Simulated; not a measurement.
# C2H10BNSi: the cost of one run

Method: the settings change from run to run; program: unnamed code, Gaussian basis.

## Step 1: The relaxed structure

An earlier PBE0-D4 in a triple-zeta def2 set relaxation fixed the geometry.

15 atoms, charge 0, spin multiplicity 1.

Atoms are counted from 1 here; the program's logs count them from 0.

Bond lengths: C1–N2 1.447 Å, C1–H6 1.089 Å, C1–H7 1.094 Å, C1–H8 1.094 Å, N2–B3 1.385 Å, N2–H9 1.010 Å, B3–Si4 2.015 Å, B3–H10 1.202 Å, Si4–C5 1.885 Å, Si4–H11 1.495 Å, Si4–H12 1.495 Å, C5–H13 1.094 Å, C5–H14 1.092 Å, C5–H15 1.094 Å. Angles: N2–C1–H6 108.9°, N2–C1–H7 111.4°, N2–C1–H8 111.4°, H6–C1–H7 108.5°, H6–C1–H8 108.5°, H7–C1–H8 108.1°, C1–N2–B3 127.1°, C1–N2–H9 113.3°, B3–N2–H9 119.6°, N2–B3–Si4 120.3°, N2–B3–H10 117.0°, Si4–B3–H10 122.6°, B3–Si4–C5 112.7°, B3–Si4–H11 110.4°, B3–Si4–H12 110.3°, C5–Si4–H11 108.7°, C5–Si4–H12 108.7°, H11–Si4–H12 105.9° and more.

## Step 2: wB97X/def2-SVP

This run has charge +1, multiplicity 2.

Contents of in.yaml:

```yaml
crystal:
  periodic: [false, false, false]
  atoms:
    - {symbol: C, position_ang: [-1.729840, 1.413667, 1.430068]}
    - {symbol: N, position_ang: [-0.783425, 0.680155, 0.618484]}
    - {symbol: B, position_ang: [-0.307108, -0.601276, 0.842846]}
    - {symbol: Si, position_ang: [1.015324, -1.432534, -0.430095]}
    - {symbol: C, position_ang: [1.472930, -0.284792, -1.854042]}
    - {symbol: H, position_ang: [-2.023301, 0.794455, 2.276947]}
    - {symbol: H, position_ang: [-1.292611, 2.340866, 1.812935]}
    - {symbol: H, position_ang: [-2.628146, 1.671368, 0.860734]}
    - {symbol: H, position_ang: [-0.463362, 1.196346, -0.187914]}
    - {symbol: H, position_ang: [-0.717467, -1.173962, 1.816486]}
    - {symbol: H, position_ang: [2.264647, -1.816857, 0.295004]}
    - {symbol: H, position_ang: [0.463134, -2.700839, -0.996593]}
    - {symbol: H, position_ang: [1.926969, 0.638555, -1.483827]}
    - {symbol: H, position_ang: [2.189626, -0.757627, -2.528874]}
    - {symbol: H, position_ang: [0.590830, -0.018326, -2.442859]}
basis:
  gaussian: {orbitals: def2-SVP}
total_charge: 1
magnetization: {spin_polarized: true, initial_magnetization: 1}
hamiltonian: {xc: {name: wB97X}}
```

Run with:

```bash
$ dft run in.yaml --threads 4 --pin off --events-out ev --progress --plain --max-ram 10444MiB
```

What time and memory should one allow on 4 threads of INTEL XEON PLATINUM 8581C at 2.10GHz, shared host?

About 12 s, with a peak of 0.78 GiB.

Hardware used: 4 threads of Intel Xeon Platinum 8581C. The machine was shared with other jobs. The program was a development build.
